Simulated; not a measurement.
# Sb: the cost of one run

Computed with an electronic-structure code (DFT PBEsol, scalar-relativistic, plane waves, PAW, unless a step's input says otherwise).

3 further runs of the same task are left out: 1 that didn't finish, 2 set aside as unsound or not needed.

## Step 1: The starting structure

The structure is orthorhombic, space group Cmce (No. 64). The conventional cell has a = 3.317 Å, b = 10.291 Å, c = 4.197 Å, α = 90.00°, β = 90.00°, γ = 90.00°. Around P (site symmetry m) lie 3 P at 2.23 to 2.25 Å.

As a file:

```xyz
4
Lattice="1.6587 -5.1454 0.0000 1.6587 5.1454 0.0000 0.0000 0.0000 4.1972" Properties=species:S:1:pos:R:3 pbc="T T T"
P     1.6587    4.0619    3.8913
P     1.6587   -1.0834    2.4045
P     1.6587   -4.0619    0.3059
P     1.6587    1.0834    1.7927
```

It is the result of an earlier relaxation at this level (volume 17.91 Å³/atom; gap on the mesh: none (metal)).

(A quick probe on a coarse mesh, which set the mesh and smearing, is not shown.)

## Step 3: Coarse relaxation (Sb, the other end member)

input.yaml reads:

```yaml
crystal:
  lattice:
    - [1.9732656975, -6.1211259075, 0.0]
    - [1.9732656975, 6.1211259075, 0.0]
    - [0.0, 0.0, 4.9931302161]
  atoms:
    - { symbol: Sb, position: [0.1052825206, 0.8947174794, 0.9271258901] }
    - { symbol: Sb, position: [0.6052825206, 0.3947174794, 0.5728741099] }
    - { symbol: Sb, position: [0.8947174794, 0.1052825206, 0.0728741099] }
    - { symbol: Sb, position: [0.3947174794, 0.6052825206, 0.4271258901] }
basis:
  ecutwfc: 420
kpoints:
  mp_grid: { grid: [6, 6, 4] }
hamiltonian:
  xc: pbesol
scf:
  occupations: { method: gaussian, width: 0.1 }
output:
  forces: true
  stress: true
  eigenvalues: true
relax:
  adjacent_minimum: "off"
  f_tol: 0.05
  max_steps: 60
  cell: { stress_tol: 0.5 }
```

Launch:

```
> dft run input.yaml --threads 1 --pin off --max-ram 2560MiB --backend cpu --events-out ev --progress --plain --runs-dir out
```

What time and memory should one allow on 1 thread of Intel Xeon 6975P-C (Granite Rapids), shared host?

About 31 s, with a peak of 0.53 GiB.
